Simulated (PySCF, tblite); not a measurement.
**C3H10O2SeSi3: geometry, infrared bands and NMR shifts**

Aim: predict the infrared bands and NMR shifts of C3H10O2SeSi3 (`C#C[SiH2]O[Si@H](O[SiH3])[Se]C`).

The runs use tblite 0.8.0 and PySCF 2.14.0, with density-fitted response routines of our own; the level of theory stands in each step. All values are computed, except where a source is named. Atoms are numbered from 0 throughout.

### Step 1. Starting geometry

19 atoms, charge 0, multiplicity 1; geometry from: force field or distance geometry start.

Bonds of the start (Å): C0–C1 1.23, C1–Si2 1.80, Si2–O3 1.70, O3–Si4 1.73, Si4–O5 1.71, O5–Si6 1.73, Si4–Se7 2.25, Se7–C8 1.93, C0–H9 1.06, Si2–H10 1.49, Si2–H11 1.47, Si4–H12 1.49, Si6–H13 1.49, Si6–H14 1.48, Si6–H15 1.46, C8–H16 1.11, C8–H17 1.12, C8–H18 1.12.

### Step 2. Geometry optimisation with GFN2-xTB

Job settings and geometry (Å):

```
{"job": {"kind": "relax", "xc": "GFN2-xTB", "basis": "xTB"}, "charge": 0, "multiplicity": 1}
C      5.115400    -1.049400    -0.046600
C      4.017100    -0.533300    -0.265100
Si     2.400000     0.193200    -0.574400
O      1.216000    -0.663400     0.295800
Si    -0.346800    -0.099700    -0.182100
O     -1.009500     0.990300     0.955600
Si    -1.502700     2.405700     0.096700
Se    -1.744400    -1.769000    -0.767900
C     -3.187100    -2.074800     0.470400
H      6.058400    -1.488700     0.132500
H      2.021900     0.033400    -2.007000
H      2.417800     1.611900    -0.183600
H     -0.097100     0.717700    -1.400200
H     -0.327300     2.995100    -0.605300
H     -2.408800     1.917500    -0.972700
H     -2.125800     3.410100     0.956100
H     -3.935300    -1.256000     0.499600
H     -2.828700    -2.355900     1.494800
H     -3.743000    -2.975700     0.111000
```

Started as:

```bash
$ OMP_NUM_THREADS=1 python probes_run.py task.json out
```

This one command runs all jobs of the session in turn.

The program printed:

```text
step      E/eV     max force
  0    -765.20277    4.237
  1    -765.22582   10.763
  2    -765.71317    0.790
  3    -765.77518    0.649
  4    -765.86617    0.756
  5    -765.89891    0.677
  6    -765.96401    0.807
  7    -766.02988    0.756
  8    -766.09878    0.714
  9    -766.13830    0.449
 10    -766.17715    0.471
 11    -766.21022    0.639
 12    -766.25744    0.792
 13    -766.31050    0.772
 14    -766.36287    0.539
 15    -766.40600    0.642
 16    -766.44998    0.614
 17    -766.49227    0.456
 18    -766.52244    0.384
 19    -766.55198    0.386
 20    -766.58212    0.463
 21    -766.60203    0.499
 22    -766.61737    0.358
 23    -766.62877    0.255
 24    -766.64842    0.346
 25    -766.66415    0.355
 26    -766.68420    0.298
 27    -766.69985    0.328
 28    -766.71646    0.298
 29    -766.73304    0.336
 30    -766.74798    0.324
 31    -766.76013    0.301
 32    -766.77122    0.404
 33    -766.78239    0.356
 34    -766.79417    0.238
 35    -766.80840    0.185
 36    -766.81435    0.186
 37    -766.82363    0.293
 38    -766.83270    0.240
 39    -766.84162    0.249
 40    -766.84900    0.189
 41    -766.85589    0.272
 42    -766.86703    0.313
 43    -766.88177    0.303
 44    -766.89637    0.232
 45    -766.90448    0.301
 46    -766.90877    0.227
 47    -766.91346    0.267
 48    -766.92011    0.221
 49    -766.92482    0.215
 50    -766.92947    0.156
 51    -766.93363    0.138
 52    -766.93922    0.155
 53    -766.94337    0.235
 54    -766.94614    0.192
 55    -766.94817    0.104
 56    -766.95111    0.147
 57    -766.95281    0.146
 58    -766.95470    0.087
 59    -766.95640    0.101
 60    -766.95883    0.137
 61    -766.96232    0.120
 62    -766.96585    0.138
 63    -766.96817    0.120
 64    -766.96954    0.228
 65    -766.97168    0.108
 66    -766.97394    0.080
 67    -766.97683    0.083
 68    -766.97925    0.080
 69    -766.98121    0.083
 70    -766.98257    0.091
 71    -766.98387    0.080
 72    -766.98500    0.075
 73    -766.98653    0.074
 74    -766.98827    0.064
 75    -766.98920    0.069
 76    -766.99005    0.073
 77    -766.99094    0.071
 78    -766.99198    0.085
 79    -766.99311    0.066
 80    -766.99403    0.067
 81    -766.99470    0.077
 82    -766.99535    0.087
 83    -766.99619    0.087
 84    -766.99741    0.073
 85    -766.99885    0.097
 86    -767.00013    0.101
 87    -767.00112    0.087
 88    -767.00196    0.086
 89    -767.00300    0.070
 90    -767.00421    0.071
 91    -767.00529    0.073
 92    -767.00591    0.073
 93    -767.00661    0.074
 94    -767.00734    0.059
 95    -767.00801    0.054
 96    -767.00843    0.044
 97    -767.00872    0.037
 98    -767.00902    0.043
 99    -767.00948    0.070
100    -767.01023    0.085
101    -767.01125    0.076
102    -767.01232    0.078
103    -767.01318    0.062
104    -767.01382    0.068
105    -767.01455    0.072
106    -767.01556    0.096
107    -767.01719    0.101
108    -767.01883    0.114
109    -767.02035    0.090
110    -767.02162    0.077
111    -767.02286    0.078
112    -767.02385    0.071
113    -767.02473    0.068
114    -767.02533    0.059
115    -767.02600    0.049
116    -767.02645    0.043
117    -767.02704    0.046
118    -767.02750    0.047
119    -767.02794    0.046
120    -767.02833    0.040
121    -767.02879    0.062
122    -767.02941    0.079
123    -767.03037    0.091
124    -767.03162    0.083
125    -767.03278    0.103
126    -767.03366    0.066
127    -767.03435    0.075
128    -767.03525    0.070
129    -767.03727    0.094
130    -767.03944    0.093
131    -767.04165    0.114
132    -767.03288    0.452
133    -767.04305    0.063
134    -767.04358    0.058
135    -767.04445    0.051
136    -767.04477    0.048
137    -767.04549    0.038
138    -767.04575    0.038
139    -767.04600    0.024
140    -767.04609    0.014
141    -767.04613    0.013
142    -767.04617    0.013
143    -767.04621    0.018
144    -767.04627    0.024
145    -767.04639    0.033
146    -767.04656    0.032
147    -767.04675    0.025
148    -767.04691    0.028
149    -767.04704    0.025
150    -767.04722    0.037
151    -767.04752    0.048
152    -767.04805    0.051
153    -767.04879    0.052
154    -767.04961    0.058
155    -767.05048    0.076
156    -767.05134    0.079
157    -767.05222    0.068
158    -767.05297    0.105
159    -767.05395    0.106
160    -767.05480    0.118
161    -767.05574    0.096
162    -767.05687    0.130
163    -767.05759    0.076
164    -767.05791    0.136
165    -767.05818    0.050
166    -767.05852    0.046
167    -767.05869    0.034
168    -767.05905    0.038
169    -767.05950    0.047
170    -767.05993    0.056
171    -767.06030    0.061
172    -767.06050    0.044
173    -767.06065    0.030
174    -767.06080    0.026
175    -767.06092    0.027
176    -767.06103    0.023
177    -767.06113    0.024
178    -767.06125    0.028
179    -767.06141    0.028
180    -767.06153    0.023
181    -767.06162    0.015
182    -767.06167    0.013
183    -767.06170    0.013
184    -767.06173    0.016
185    -767.06177    0.016
186    -767.06181    0.018
187    -767.06186    0.019
188    -767.06192    0.023
189    -767.06199    0.027
190    -767.06209    0.030
191    -767.06223    0.026
192    -767.06239    0.028
193    -767.06258    0.028
194    -767.06278    0.033
195    -767.06301    0.045
196    -767.06322    0.044
197    -767.06341    0.036
198    -767.06357    0.033
199    -767.06369    0.022
200    -767.06380    0.026
201    -767.06391    0.025
202    -767.06404    0.029
203    -767.06420    0.040
204    -767.06440    0.041
205    -767.06465    0.041
206    -767.06486    0.038
207    -767.06509    0.036
208    -767.06529    0.041
209    -767.06549    0.033
210    -767.06566    0.038
211    -767.06585    0.040
212    -767.06605    0.034
213    -767.06630    0.041
214    -767.06653    0.034
215    -767.06670    0.025
216    -767.06682    0.040
217    -767.06697    0.038
218    -767.06714    0.036
219    -767.06733    0.039
220    -767.06749    0.051
221    -767.06772    0.045
222    -767.06795    0.027
223    -767.06805    0.018
224    -767.06810    0.010
225    -767.06813    0.011
226    -767.06814    0.009
```

Hardware: 1 thread of Arm Neoverse V1, shared host.

Relaxation path: (not every step is listed)

```csv
step,energy from step 0 (eV),largest force (eV/Å)
0,0.0000,4.2367
1,-0.0231,10.7634
2,-0.5104,0.7901
3,-0.5724,0.6494
4,-0.6634,0.7564
5,-0.6961,0.6770
6,-0.7612,0.8074
7,-0.8271,0.7557
8,-0.8960,0.7145
29,-1.5303,0.3362
50,-1.7267,0.1565
71,-1.7811,0.0805
92,-1.8031,0.0733
113,-1.8220,0.0684
134,-1.8408,0.0579
155,-1.8477,0.0758
176,-1.8583,0.0233
197,-1.8606,0.0364
218,-1.8644,0.0360
221,-1.8650,0.0447
222,-1.8652,0.0266
223,-1.8653,0.0177
224,-1.8653,0.0102
225,-1.8654,0.0108
226,-1.8654,0.0087
```

Distances of close pairs at the start and the end, largest changes first:

```csv
bond,before (Å),after (Å),change (Å)
O3–Si4,1.729,1.605,-0.123
O5–Si6,1.728,1.624,-0.103
Si4–O5,1.709,1.614,-0.095
Si2–O3,1.701,1.632,-0.068
C1–Si2,1.800,1.851,+0.052
Si4–H12,1.488,1.449,-0.039
Se7–C8,1.926,1.964,+0.038
C8–H17,1.121,1.086,-0.035
```

The final coordinates are the input of the step that follows.

### Step 3. Infrared spectrum with GFN2-xTB

Job settings and geometry (Å):

```
{"job": {"kind": "ir", "xc": "GFN2-xTB", "basis": "xTB"}, "charge": 0, "multiplicity": 1}
C      3.597822    -1.598326     0.687877
C      3.201597    -0.660493     0.047251
Si     2.492804     0.731260    -0.946993
O      1.057227     0.239990    -1.549274
Si    -0.421928    -0.281661    -1.206633
O     -1.379072     0.939347    -0.760047
Si    -1.590263     2.265423     0.153725
Se    -0.340362    -1.769497     0.485106
C     -2.276981    -1.828779     0.805100
H      3.955933    -2.413386     1.249495
H      3.260442     0.988034    -2.162197
H      2.268733     1.893183    -0.082996
H     -0.980327    -0.763074    -2.454523
H     -0.921438     3.373445    -0.523203
H     -3.046353     2.383693     0.183665
H     -1.028151     2.034427     1.485268
H     -2.641343    -0.813637     0.933742
H     -2.453244    -2.410562     1.705441
H     -2.764898    -2.300137    -0.043100
```

The program printed:

```text
mode    cm-1     km/mol
  1       9.3      0.35
  2      26.1      0.17
  3      34.8      0.36
  4      43.2      1.75
  5      50.7      0.78
  6      60.9      0.48
  7      91.8      3.25
  8     101.7      4.04
  9     122.8      0.08
 10     141.8      1.40
 11     196.4      2.22
 12     207.0      5.74
 13     210.1      4.35
 14     296.3     44.25
 15     317.9     26.80
 16     379.7     42.30
 17     501.7     99.00
 18     556.9      9.36
 19     561.3     12.01
 20     588.6     30.70
 21     602.2     43.77
 22     607.6     28.54
 23     629.6     93.27
 24     651.8    235.28
 25     660.3     21.51
 26     682.1     41.35
 27     686.2     40.94
 28     717.2    365.37
 29     752.9    103.15
 30     758.8    395.36
 31     777.4    357.74
 32     784.4    171.39
 33     819.4    400.01
 34     888.3     12.19
 35     891.9      5.46
 36    1070.0    706.16
 37    1080.5    523.48
 38    1288.6     17.55
 39    1439.3      4.01
 40    1442.3      4.53
 41    2206.6     59.36
 42    2220.3    274.26
 43    2247.0    290.70
 44    2272.3    371.67
 45    2273.9    249.52
 46    2280.9    126.80
 47    2366.9    275.69
 48    3015.6      7.56
 49    3025.3     12.30
 50    3032.9      6.73
 51    3353.1      0.03
```

Hardware: 1 thread of Arm Neoverse V1, shared host.

The strongest bands and the atoms that carry them (share of the mass-weighted mode):

```csv
cm⁻¹,km/mol,atoms
717,365.4,"H12 43 %, Si4 20 %"
759,395.4,"H14 43 %, H13 29 %"
777,357.7,"H10 26 %, Si2 25 %, H11 17 %"
819,400.0,"H14 31 %, H15 25 %, H13 24 %, Si6 14 %"
1070,706.2,"O3 47 %, O5 26 %, Si4 19 %"
1080,523.5,"O5 51 %, O3 30 %"
2247,290.7,H15 88 %
2272,371.7,H10 90 %
```

### Step 4. Shielding tensors: PBE0/pcSseg-1

Settings changed since step 3:

```diff
@@ -1,2 +1,2 @@
-{"job": {"kind": "ir", "xc": "GFN2-xTB", "basis": "xTB"}, "charge": 0, "multiplicity": 1}
+{"job": {"kind": "nmr", "xc": "PBE0", "basis": "pcSseg-1"}, "charge": 0, "multiplicity": 1}
 C      3.597822    -1.598326     0.687877
```

With the program's defaults for keys left out, this is: GIAO PBE0/pcSseg-1 NMR shielding, non-relativistic, gas phase.

The program printed:

```text
coarse grid: 77192 points
cycle   1  E = -3539.4470738284  dE =  4.127e-02  |g| = 1.251e+00  |ddm| = 4.280e+00
cycle   2  E = -3539.1375151178  dE =  3.096e-01  |g| = 1.708e+00  |ddm| = 2.109e+00
cycle   3  E = -3539.6488174635  dE = -5.113e-01  |g| = 2.619e-01  |ddm| = 1.558e+00
cycle   4  E = -3539.6609039947  dE = -1.209e-02  |g| = 7.717e-02  |ddm| = 2.850e-01
cycle   5  E = -3539.6619120984  dE = -1.008e-03  |g| = 4.961e-02  |ddm| = 9.859e-02
cycle   6  E = -3539.6624995090  dE = -5.874e-04  |g| = 1.124e-02  |ddm| = 3.658e-02
cycle   7  E = -3539.6625312393  dE = -3.173e-05  |g| = 2.121e-03  |ddm| = 1.067e-02
cycle   8  E = -3539.6625320721  dE = -8.329e-07  |g| = 7.388e-04  |ddm| = 2.360e-03
final grid: 158616 points
cycle   9  E = -3539.6625306036  dE =  5.789e-08  |g| = 9.901e-04  |ddm| = 2.461e-03
cycle  10  E = -3539.6625303030  dE =  3.005e-07  |g| = 1.445e-03  |ddm| = 2.071e-03
cycle  11  E = -3539.6625308635  dE = -5.605e-07  |g| = 2.204e-04  |ddm| = 1.213e-03
cycle  12  E = -3539.6625308754  dE = -1.192e-08  |g| = 3.449e-05  |ddm| = 1.620e-04
cycle  13  E = -3539.6625308757  dE = -3.129e-10  |g| = 5.412e-06  |ddm| = 3.350e-05
converged SCF energy = -3539.6625308757

GIAO shielding tensors (ppm)
atom      isotropic    diamagn.    paramagn.     s11        s22        s33       span
  0 C       81.329     260.496    -179.168     -1.898      3.215    242.669    244.566
  1 C       97.964     263.781    -165.818     -3.656     10.801    286.746    290.401
  2 Si     402.555     880.722    -478.167    369.185    391.050    447.428     78.243
  3 O      260.185     403.000    -142.815    212.953    263.894    303.708     90.755
  4 Si     376.873     882.023    -505.150    351.163    373.510    405.947     54.784
  5 O      272.623     402.915    -130.291    227.818    288.875    301.177     73.359
  6 Si     394.531     880.764    -486.234    356.585    367.398    459.608    103.023
  7 Se    1981.974    3007.935   -1025.961   1816.917   1836.812   2292.192    475.276
  8 C      178.496     249.871     -71.376    165.336    176.283    193.868     28.532
  9 H       29.646      33.483      -3.837     24.231     25.542     39.166     14.934
 10 H       26.611      27.093      -0.483     22.657     24.546     32.629      9.972
 11 H       26.405      30.967      -4.562     22.796     25.492     30.927      8.131
 12 H       26.301      29.775      -3.474     22.518     23.340     33.045     10.527
 13 H       26.499      29.773      -3.274     22.732     24.876     31.889      9.157
 14 H       26.606      29.039      -2.433     22.794     24.669     32.355      9.561
 15 H       26.372      31.927      -5.555     22.788     25.795     30.532      7.744
 16 H       29.750      32.282      -2.532     22.112     29.469     37.669     15.557
 17 H       29.961      30.004      -0.042     23.672     26.683     39.530     15.858
 18 H       29.653      29.687      -0.034     23.092     26.769     39.098     16.006
```

It took 66 s on 1 thread of Arm Neoverse V1, shared host; peak memory 1.2 GiB.

Shifts follow as δ = σ(reference) − σ, with reference shieldings (ppm) from runs at the same level and on the same kind of geometry: ¹H TMS 31.72, ¹³C TMS 186.9, ²⁹Si TMS 349.2, ¹⁷O H2O 336.1, ⁷⁷Se Me2Se 1758. The references are single molecules in the gas phase, so shifts against H2O, NH3, PH3, H3PO4 or CFCl3 are not on the usual liquid scales and can be off by tens of ppm. Atoms listed in one row are averaged.

```csv
atoms,environment,σ (ppm),δ (ppm)
C0,terminal alkyne carbon,81.3,105.6
C1,alkyne carbon,98.0,89.0
C8,methyl carbon bonded to Se,178.5,8.4
H12,"hydrogen on a silicon bonded to 2 O, Se",26.30,5.42
H11,"hydrogen on a silicon bonded to C, O",26.41,5.31
"H13, H14, H15",hydrogen on a silicon bonded to O,26.49,5.22
H10,"hydrogen on a silicon bonded to C, O",26.61,5.11
H9,hydrogen on a terminal alkyne carbon,29.65,2.07
"H16, H17, H18",hydrogen on a methyl carbon bonded to Se,29.79,1.93
Si4,"silicon bonded to 2 O, Se, H",376.9,-27.7
Si6,"silicon bonded to O, 3 H",394.5,-45.4
Si2,"silicon bonded to C, O, 2 H",402.6,-53.4
O3,oxygen bonded to 2 Si,260.2,75.9
O5,oxygen bonded to 2 Si,272.6,63.5
Se7,"selenium bonded to C, Si",1982,-224
```

Charges from the same density, by scheme (e):

```csv
atoms,Mulliken,IAO,Hirshfeld,ESP fit
C0,-0.15,-0.17,-0.07,-0.31
C1,-0.21,-0.36,-0.16,-0.19
Si2,0.88,1.03,0.43,0.63
O3,-0.72,-0.88,-0.30,-0.32
Si4,1.17,1.20,0.41,0.35
O5,-0.74,-0.89,-0.30,-0.35
Si6,0.70,0.87,0.39,0.58
Se7,-0.43,-0.13,-0.06,-0.16
C8,-0.35,-0.53,-0.13,-0.46
```

Mayer bond orders: C0–C1 2.55, C1–Si2 0.91, Si2–O3 0.93, O3–Si4 0.95, Si4–O5 0.95, O5–Si6 0.90, Si4–Se7 0.95, Se7–C8 1.02.

### Step 5. Outcome

```
                                                              quantity                                   value
                             strongest single infrared mode (GFN2-xTB)                   1070 cm⁻¹, 706 km/mol
                                          zero-point energy (GFN2-xTB)                           71.5 kcal/mol
                                ¹³C shifts against TMS (PBE0/pcSseg-1)                    105.6, 89.0, 8.4 ppm
¹H shifts against TMS (PBE0/pcSseg-1, means over atoms taken as alike)  5.42, 5.31, 5.22, 5.11, 2.07, 1.93 ppm
                               ²⁹Si shifts against TMS (PBE0/pcSseg-1)                 -27.7, -45.4, -53.4 ppm
                                ¹⁷O shifts against H2O (PBE0/pcSseg-1)                          75.9, 63.5 ppm
                             ⁷⁷Se shifts against Me2Se (PBE0/pcSseg-1)                                -224 ppm
```

What this shows: Relaxing lowered the energy by 1.865 eV in 226 steps; the close pair that moved most is O3–Si4, from 1.729 to 1.605 Å. All 51 modes are real, so the xTB geometry is a minimum. The strongest single mode, at 1070 cm⁻¹, is spread over several atoms, O3, O5, Si4 among them. GFN2-xTB is a fitted tight-binding method: band positions and strengths are rough. Its intensities can rank the bands wrongly. At PBE0/pcSseg-1: The largest span, 475 ppm, is at Se7, where the paramagnetic term is -1026 ppm. Spin-orbit coupling is left out, which matters for shieldings and couplings at and beside the heavy atoms.
